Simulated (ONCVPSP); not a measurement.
**Er: an input that ONCVPSP accepts and what odd changes do to it**

A potential is built and tested first. Its input is then changed in one place at a time, on purpose and often against sense, to learn how the program reacts.

Method: ONCVPSP 4.0.1, PBE, scalar-relativistic.

12 further runs of the same task are left out: 7 that didn't finish, 5 set aside as unsound or not needed.

## (1) The atom and the settings

Typed settings, in words:

```json
{
  "element": "erbium (Er, Z = 68)",
  "type": "optimised norm-conserving Vanderbilt (ONCV)",
  "frozen core": "[Kr] 4d10",
  "valence charge": "22",
  "reference configuration": "4f12 5s2 5p6 6s1.75 6p0.25",
  "partial waves": "5s+6s: rc 1.75 bohr, ncon 3, nbas 6, qcut 5.4 1/bohr, 2 projectors; 5p+6p: rc 2.00 bohr, ncon 4, nbas 8, qcut 7.6 1/bohr, 2 projectors; d scattering state at 0.09 Ha: rc 2.00 bohr, ncon 4, nbas 9, qcut 5.1 1/bohr, 2 projectors, debl 1.2 Ha; 4f: rc 0.85 bohr, ncon 5, nbas 9, qcut 19.1 1/bohr, 3 projectors, debl 3.8 Ha",
  "local potential": "polynomial inside 0.65 bohr (lpopt 5, dvloc0 1 Ha)",
  "core correction": "Teter function, fcfact 5.25, rcfact 1.45"
}
```

An earlier all-electron run gives the scale for the radii.

All-electron outer shells of the reference configuration (PBE, scalar-relativistic, ld1.x):

```json
{"shell": "4d", "level (eV)": "-165.74", "outermost node (bohr)": "0.25", "outermost maximum (bohr)": "0.51"}
{"shell": "5s", "level (eV)": "-52.27", "outermost node (bohr)": "0.60", "outermost maximum (bohr)": "1.11"}
{"shell": "5p", "level (eV)": "-26.79", "outermost node (bohr)": "0.65", "outermost maximum (bohr)": "1.28"}
{"shell": "6s", "level (eV)": "-4.06", "outermost node (bohr)": "1.52", "outermost maximum (bohr)": "3.34"}
{"shell": "4f", "level (eV)": "-3.53", "outermost node (bohr)": "–", "outermost maximum (bohr)": "0.51"}
{"shell": "6p", "level (eV)": "-1.32", "outermost node (bohr)": "1.87", "outermost maximum (bohr)": "4.68"}
{"shell": "5d", "level (eV)": "-1.19", "outermost node (bohr)": "0.73", "outermost maximum (bohr)": "2.08"}
```

## (2) The unchanged input

The input, Er.dat:

```
# ATOM AND REFERENCE CONFIGURATION
# atsym  z   nc   nv     iexc    psfile
  Er 68.00    9    5        4      upf
#
#   n    l    f
    1    0    2.00
    2    0    2.00
    2    1    6.00
    3    0    2.00
    3    1    6.00
    3    2   10.00
    4    0    2.00
    4    1    6.00
    4    2   10.00
    4    3   12.00
    5    0    2.00
    5    1    6.00
    6    0    1.75
    6    1    0.25
#
# PSEUDOPOTENTIAL AND OPTIMIZATION
# lmax
    3
#
#   l,   rc,      ep,       ncon, nbas, qcut
    0    1.75    0.00    3    6    5.40
    1    2.00    0.00    4    8    7.60
    2    2.00    0.09    4    9    5.10
    3    0.85    0.00    5    9   19.10
#
# LOCAL POTENTIAL
# lloc, lpopt,  rc(5),   dvloc0
    4    5    0.65    1.00
#
# VANDERBILT-KLEINMAN-BYLANDER PROJECTORs
# l, nproj, debl
    0    2    3.20
    1    2    0.80
    2    2    1.20
    3    3    3.80
#
# MODEL CORE CHARGE
# icmod, fcfact, rcfact
    3    5.25    1.45
#
# LOG DERIVATIVE ANALYSIS
# epsh1, epsh2, depsh
   -3.00    5.00    0.02
#
# OUTPUT GRID
# rlmax, drl
    6.00    0.01
#
# TEST CONFIGURATIONS
# ncnf
    4
# nvcnf
#   n    l    f
    5
    4    3   12.00
    5    0    2.00
    5    1    6.00
    6    0    2.00
    6    1    0.00
#
    5
    4    3   12.00
    5    0    2.00
    5    1    6.00
    6    0    1.00
    6    1    0.00
#
    5
    4    3   12.00
    5    0    2.00
    5    1    6.00
    6    0    0.00
    6    1    0.00
#
    5
    4    3   10.00
    5    0    2.00
    5    1    6.00
    6    0    0.00
    6    1    0.00
#
```

Command:

```bash
$ oncvpsp.x < Er.dat > Er.out
```

The output, Er.out (without the consistency checks and plot data):

```text
ONCVPSP  (Optimized Norm-Conservinng Vanderbilt PSeudopotential)
scalar-relativistic version 4.0.1

#   n    l    f        energy (Ha)
    1    0    2.00    -2.1085845E+03
    2    0    2.00    -3.5424218E+02
    2    1    6.00    -3.1328528E+02
    3    0    2.00    -7.9382821E+01
    3    1    6.00    -6.6926426E+01
    3    2   10.00    -5.1346689E+01
    4    0    2.00    -1.5669748E+01
    4    1    6.00    -1.1574132E+01
    4    2   10.00    -6.0908688E+00
    4    3   12.00    -1.2973484E-01
    5    0    2.00    -1.9208444E+00
    5    1    6.00    -9.8446086E-01
    6    0    1.75    -1.4928140E-01
    6    1    0.25    -4.8401195E-02

Reference configufation results
  iterations    43
  all-electron total energy (Ha)   -1.30863445D+04

Begin loop to  construct optimized pseudo wave functions
and semi-local pseudopoentials for all angular momenta

Calculating optimized projector #   1

 for l=   0

    Fraction of norm inside rc  0.880401
    Optimizing pswf for qcut=   5.39 a_B^-1,  ecut=  14.55 Ha
    Residual kinetic energy error=  1.85D-04 Ha

    Energy error per electron        Cutoff
         Ha          eV             Ha
         0.01000     0.27211        9.13
         0.00100     0.02721       12.36
         0.00010     0.00272       20.99
         0.00001     0.00027       52.43

Calculating optimized projector #   2

 for l=   0

    Fraction of norm inside rc  0.035673
    Optimizing pswf for qcut=   5.39 a_B^-1,  ecut=  14.55 Ha
    Residual kinetic energy error=  7.13D-05 Ha

    Energy error per electron        Cutoff
         Ha          eV             Ha
         0.01000     0.27211        4.27
         0.00100     0.02721       10.78
         0.00010     0.00272       14.14
         0.00001     0.00027       28.04

Calculating optimized projector #   1

 for l=   1

    Fraction of norm inside rc  0.838543
    Optimizing pswf for qcut=   7.60 a_B^-1,  ecut=  28.85 Ha
    Residual kinetic energy error=  5.00D-08 Ha

    Energy error per electron        Cutoff
         Ha          eV             Ha
         0.01000     0.27211        6.40
         0.00100     0.02721       15.84
         0.00010     0.00272       20.13
         0.00001     0.00027       23.28

Calculating optimized projector #   2

 for l=   1

    Fraction of norm inside rc  0.020923
    Optimizing pswf for qcut=   7.60 a_B^-1,  ecut=  28.85 Ha
    Residual kinetic energy error=  1.06D-08 Ha

    Energy error per electron        Cutoff
         Ha          eV             Ha
         0.01000     0.27211        3.59
         0.00100     0.02721        6.01
         0.00010     0.00272       15.88
         0.00001     0.00027       20.59

WARNING wellstate: moderately localized bound state found for n= 5 l=  2
WARNING scattering state with energy  0.05000000
WARNING will be used for the first projector

   Wellstate for l =  2  n =  5
     eigenvalue =   0.0500
     asymptotic potential =   0.5500
     half-point radius =  3.5156

   Wellstate for l =  2  n =  6
     eigenvalue =   1.2500
     asymptotic potential =   1.7500
     half-point radius =  3.3978

Calculating optimized projector #   1

 for l=   2

    Fraction of norm inside rc  0.446915
    Optimizing pswf for qcut=   5.11 a_B^-1,  ecut=  13.03 Ha
    Residual kinetic energy error=  2.68D-05 Ha

    Energy error per electron        Cutoff
         Ha          eV             Ha
         0.01000     0.27211        7.20
         0.00100     0.02721        9.84
         0.00010     0.00272       11.89
         0.00001     0.00027       15.37

Calculating optimized projector #   2

 for l=   2

    Fraction of norm inside rc  0.248047
    Optimizing pswf for qcut=   5.11 a_B^-1,  ecut=  13.03 Ha
    Residual kinetic energy error=  1.53D-04 Ha

    Energy error per electron        Cutoff
         Ha          eV             Ha
         0.01000     0.27211        8.30
         0.00100     0.02721       11.10
         0.00010     0.00272       13.73
         0.00001     0.00027       20.36

   Wellstate for l =  3  n =  6
     eigenvalue =   3.6703
     asymptotic potential =   4.1703
     half-point radius =  2.6606

   Wellstate for l =  3  n =  7
     eigenvalue =   7.4703
     asymptotic potential =   7.9703
     half-point radius =  2.4179

Calculating optimized projector #   1

 for l=   3

    Fraction of norm inside rc  0.640304
    Optimizing pswf for qcut=  19.10 a_B^-1,  ecut= 182.37 Ha
    Residual kinetic energy error=  4.90D-04 Ha

    Energy error per electron        Cutoff
         Ha          eV             Ha
         0.01000     0.27211      153.06
         0.00100     0.02721      174.18
         0.00010     0.00272      447.24

Calculating optimized projector #   2

 for l=   3

    Fraction of norm inside rc  0.045311
    Optimizing pswf for qcut=  19.10 a_B^-1,  ecut= 182.37 Ha
    Residual kinetic energy error=  1.78D-04 Ha

    Energy error per electron        Cutoff
         Ha          eV             Ha
         0.01000     0.27211      140.15
         0.00100     0.02721      165.94
         0.00010     0.00272      189.92
         0.00001     0.00027      421.47

Calculating optimized projector #   3

 for l=   3

    Fraction of norm inside rc  0.035237
    Optimizing pswf for qcut=  19.10 a_B^-1,  ecut= 182.37 Ha
    Residual kinetic energy error=  4.91D-04 Ha

    Energy error per electron        Cutoff
         Ha          eV             Ha
         0.01000     0.27211      149.17
         0.00100     0.02721      175.22
         0.00010     0.00272      225.84
         0.00001     0.00027      368.75

Construct Vanderbilt / Kleinmman-Bylander projectors

B matrix Hermiticity error, ll=   0
   1   2    1.5417E-04

  Orthonormal projector coefficients  2.8056E+01  1.5158E+00

B matrix Hermiticity error, ll=   1
   1   2    4.3663E-05

  Orthonormal projector coefficients  1.7919E+01  9.1313E-01

B matrix Hermiticity error, ll=   2
   1   2    1.1760E-04

  Orthonormal projector coefficients  1.0434E+01  5.4579E-01

B matrix Hermiticity error, ll=   3
   1   2   -8.9990E-04
   1   3    1.4850E-03
   2   3    2.8676E-04

  Orthonormal projector coefficients -1.2776E+02 -2.5719E+01 -8.3780E+00

Model core correction analysis
  based on d2Exc/dn_idn_j

d2excae - all-electron derivatives

   -1.943052D-02   -1.204909D-02   -9.027654D-03   -1.240137D-03
   -4.408235D-04
   -1.204890D-02   -2.604888D-02   -2.261188D-02   -1.444679D-03
   -6.308323D-04
   -9.027476D-03   -2.261182D-02   -2.328411D-02   -2.797850D-03
   -7.129825D-04
   -1.239893D-03   -1.444209D-03   -2.796732D-03   -2.772273D-02
   -2.080806D-02
   -4.404814D-04   -6.307830D-04   -7.125498D-04   -2.079349D-02
   -2.901090D-02

d2excps - pseudofunction derivatives with no core correction

   -3.942095D-02   -1.832285D-02   -1.145458D-02   -1.701388D-03
   -5.549323D-04
   -1.832283D-02   -2.475229D-02   -2.227526D-02   -1.414616D-03
   -6.256362D-04
   -1.145445D-02   -2.227517D-02   -2.350744D-02   -2.809473D-03
   -7.295968D-04
   -1.701170D-03   -1.414157D-03   -2.808354D-03   -2.772624D-02
   -2.080891D-02
   -5.546364D-04   -6.255878D-04   -7.291658D-04   -2.079430D-02
   -2.900969D-02

rms 2nd derivative error    4.438611E-03

rmatch, rhocmatch    0.7968   21.9987

Teter function model core charge with specified parameters

d2excps - pseudofunction derivatives with core correction

   -2.588618D-02   -1.309533D-02   -9.081259D-03   -1.317683D-03
   -4.423969D-04
   -1.309524D-02   -2.049366D-02   -1.955750D-02   -1.153787D-03
   -5.031482D-04
   -9.081112D-03   -1.955737D-02   -2.168509D-02   -2.652907D-03
   -6.491741D-04
   -1.317449D-03   -1.153306D-03   -2.651788D-03   -2.770560D-02
   -2.080106D-02
   -4.420974D-04   -5.030911D-04   -6.487385D-04   -2.078645D-02
   -2.900592D-02

rms 2nd derivative error    1.961748E-03

Pseudoatom total energy -193.524713

Diagnostic tests using Vanderbilt-Kleinman-Bylander pseudopotentials
  1 or more projectors used as specified by nproj input data

   l    rcore       rmatch      e in        delta e   norm test  slope test

   0   1.7550164   1.8083025  -1.9208444   0.0000456   1.0001701   1.0001937
   0   1.7550164   1.8083025  -0.1492814   0.0000017   1.0000279   1.0000359

   1   2.0018741   2.0626553  -0.9844609  -0.0000012   1.0001070   1.0001148
   1   2.0018741   2.0626553  -0.0484012   0.0000009   1.0000370   1.0000308

   2   2.0018741   2.0626553   0.0500000   0.0000020   1.0000830   1.0000830
   2   2.0018741   2.0626553   1.2500000  -0.0000026   1.0002667   1.0002667

   3   0.8509921   0.8768300  -0.1297348  -0.0002061   1.0003707   0.9999854
   3   0.8509921   0.8768300   3.6702652  -0.0001519   1.0008158   1.0008158
   3   0.8509921   0.8768300   7.4702652   0.0005151   1.0009915   1.0009915

 Testing for bound ghosts
   n   l    E NL Schr. Eq   E Basis Diag.   E Cutoff

       0                      -23.902910     41.51  WARNING - GHOST(-)
   1   0       -1.920799       -1.920773     41.51
   2   0       -0.149280       -0.053975     41.51

       1                       -9.800001     75.72  WARNING - GHOST(-)
   2   1       -0.984462       -0.984439     75.72
   3   1       -0.048400        0.076326     75.72

   3   2       -0.043819       -0.017121    110.35

   4   3       -0.129941       -0.105481    842.93

 Testing for highly-localized positive-energy ghosts
       l    <radius>/rc     E Basis Diag.   E Cutoff

       0        0.801229        5.341056     41.51  WARNING - GHOST(+)

       2        0.304314        2.654815    110.35  WARNING - GHOST(+)

Test configuration 0

   n   l     f        eae           eps        diff
   1   0  2.0000-2108.58446640
   2   0  2.0000 -354.24218207
   2   1  6.0000 -313.28528345
   3   0  2.0000  -79.38282067
   3   1  6.0000  -66.92642645
   3   2 10.0000  -51.34668897
   4   0  2.0000  -15.66974800
   4   1  6.0000  -11.57413161
   4   2 10.0000   -6.09086877
   4   3 12.0000   -0.12973484   -0.12994090   -2.06D-04
   5   0  2.0000   -1.92084436   -1.92079874    4.56D-05
   5   1  6.0000   -0.98446086   -0.98446211   -1.25D-06
   6   0  1.7500   -0.14928140   -0.14927968    1.72D-06
   6   1  0.2500   -0.04840120   -0.04840033    8.61D-07

    Total energies and differences
      AE_ref= -1.30863445D+04  AE_tst= -1.30863445D+04  dif=  0.00D+00
      PS_ref= -1.93524713D+02  PS_tst= -1.93524713D+02  dif=  1.14D-13
      PSP excitation error= -1.14D-13

Test configuration 1

   n   l     f        eae           eps        diff
   1   0  2.0000-2108.56997619
   2   0  2.0000 -354.22780503
   2   1  6.0000 -313.27089243
   3   0  2.0000  -79.36861949
   3   1  6.0000  -66.91222212
   3   2 10.0000  -51.33246577
   4   0  2.0000  -15.65544984
   4   1  6.0000  -11.55980146
   4   2 10.0000   -6.07649350
   4   3 12.0000   -0.11525825   -0.11541247   -1.54D-04
   5   0  2.0000   -1.90586348   -1.90587865   -1.52D-05
   5   1  6.0000   -0.96958197   -0.96962021   -3.82D-05
   6   0  2.0000   -0.14079523   -0.14079799   -2.76D-06

    Total energies and differences
      AE_ref= -1.30863445D+04  AE_tst= -1.30863697D+04  dif= -2.52D-02
      PS_ref= -1.93524713D+02  PS_tst= -1.93549711D+02  dif= -2.50D-02
      PSP excitation error= -1.71D-04

Test configuration 2

   n   l     f        eae           eps        diff
   1   0  2.0000-2108.81267531
   2   0  2.0000 -354.46951302
   2   1  6.0000 -313.51273759
   3   0  2.0000  -79.60899947
   3   1  6.0000  -67.15262835
   3   2 10.0000  -51.57299506
   4   0  2.0000  -15.89635261
   4   1  6.0000  -11.80091098
   4   2 10.0000   -6.31788778
   4   3 12.0000   -0.35717250   -0.35745482   -2.82D-04
   5   0  2.0000   -2.15041542   -2.15020856    2.07D-04
   5   1  6.0000   -1.21359491   -1.21358308    1.18D-05
   6   0  1.0000   -0.33288333   -0.33285801    2.53D-05

    Total energies and differences
      AE_ref= -1.30863445D+04  AE_tst= -1.30861342D+04  dif=  2.10D-01
      PS_ref= -1.93524713D+02  PS_tst= -1.93315023D+02  dif=  2.10D-01
      PSP excitation error=  6.27D-04

Test configuration 3

   n   l     f        eae           eps        diff
   1   0  2.0000-2109.09845160
   2   0  2.0000 -354.75338343
   2   1  6.0000 -313.79680787
   3   0  2.0000  -79.89071923
   3   1  6.0000  -67.43438579
   3   2 10.0000  -51.85494456
   4   0  2.0000  -16.17887930
   4   1  6.0000  -12.08374539
   4   2 10.0000   -6.60113079
   4   3 12.0000   -0.64079225   -0.64142734   -6.35D-04
   5   0  2.0000   -2.43733298   -2.43682360    5.09D-04
   5   1  6.0000   -1.49837170   -1.49826455    1.07D-04

    Total energies and differences
      AE_ref= -1.30863445D+04  AE_tst= -1.30856947D+04  dif=  6.50D-01
      PS_ref= -1.93524713D+02  PS_tst= -1.92875581D+02  dif=  6.49D-01
      PSP excitation error=  6.93D-04

Test configuration 4

psatom: WARNING lschvkbb convergence error n,l,iter=   4   3   3
ea(ii),et,emin,emax -1.299409E-01 -1.429350E-01 -1.429350E-01 -1.429350E-01
run_config: WARNING for fully non-local PS atom, stg. 1
 WARNING no output for configuration 5
```

Wall time 8.1 s (1 thread, shared host).

The projector energies used in the d channel were 0.050, 1.250 Ha; the program set a typed value aside.

Partial waves on a coarse radial grid (AE all-electron, PS pseudo):

| r (bohr) | 5s AE | 5s PS | 4f AE | 4f PS |
| --- | --- | --- | --- | --- |
| 0.100 | 0.0226 | 0.0934 | 0.1030 | 0.0160 |
| 0.200 | 0.3070 | 0.1901 | 0.4800 | 0.1996 |
| 0.300 | -0.2742 | 0.2917 | 0.8462 | 0.6421 |
| 0.400 | -0.5575 | 0.3982 | 1.0547 | 1.0872 |
| 0.500 | -0.3890 | 0.5074 | 1.1176 | 1.2430 |
| 0.600 | -0.0089 | 0.6156 | 1.0897 | 1.1477 |
| 0.700 | 0.3838 | 0.7176 | 1.0171 | 1.0232 |
| 0.800 | 0.6962 | 0.8074 | 0.9277 | 0.9274 |
| 0.900 | 0.9041 | 0.8795 | 0.8360 | 0.8357 |
| 1.000 | 1.0166 | 0.9293 | 0.7489 | 0.7486 |
| 1.100 | 1.0538 | 0.9540 | 0.6692 | 0.6689 |
| 1.200 | 1.0368 | 0.9526 | 0.5975 | 0.5972 |
| 1.300 | 0.9839 | 0.9260 | 0.5337 | 0.5335 |
| 1.400 | 0.9096 | 0.8774 | 0.4773 | 0.4770 |
| 1.500 | 0.8245 | 0.8110 | 0.4274 | 0.4272 |
| 1.600 | 0.7361 | 0.7327 | 0.3834 | 0.3832 |
| 1.700 | 0.6493 | 0.6491 | 0.3446 | 0.3444 |
| 1.800 | 0.5673 | 0.5672 | 0.3104 | 0.3102 |
| 1.900 | 0.4918 | 0.4917 | 0.2801 | 0.2799 |
| 2.000 | 0.4236 | 0.4236 | 0.2533 | 0.2532 |
| 2.100 | 0.3630 | 0.3629 | 0.2296 | 0.2295 |
| 2.200 | 0.3097 | 0.3096 | 0.2086 | 0.2084 |
| 2.300 | 0.2632 | 0.2631 | 0.1898 | 0.1897 |
| 2.400 | 0.2230 | 0.2229 | 0.1731 | 0.1730 |
| 2.500 | 0.1884 | 0.1883 | 0.1582 | 0.1581 |
| 2.600 | 0.1588 | 0.1588 | 0.1449 | 0.1448 |

Densities times 4π (e/bohr³); a dash where the program caps the true core:

| r (bohr) | pseudo valence | true core | model core |
| --- | --- | --- | --- |
| 0.100 | 2.252 | – | 112.8 |
| 0.300 | 57.65 | 463.6 | 93.19 |
| 0.500 | 78.16 | 173.3 | 63.17 |
| 0.700 | 30.86 | 47.49 | 34.56 |
| 0.900 | 16.08 | 9.357 | 14.81 |
| 1.100 | 9.665 | 1.728 | 4.708 |
| 1.300 | 6.01 | 0.3219 | 0.9924 |
| 1.500 | 3.595 | 0.06153 | 0.1026 |
| 1.700 | 2.044 | 0.01205 | 0.0005592 |
| 1.900 | 1.14 | 0.002422 | 0.002398 |
| 2.100 | 0.646 | 0.0004957 | 0.0009283 |
| 2.300 | 0.3816 | 0.0001033 | 1.667e-06 |
| 2.500 | 0.2394 | 2.184e-05 | 0.0001076 |

## (3) Transferability, from the output's test configurations


(Continued in part 2 of 2.)
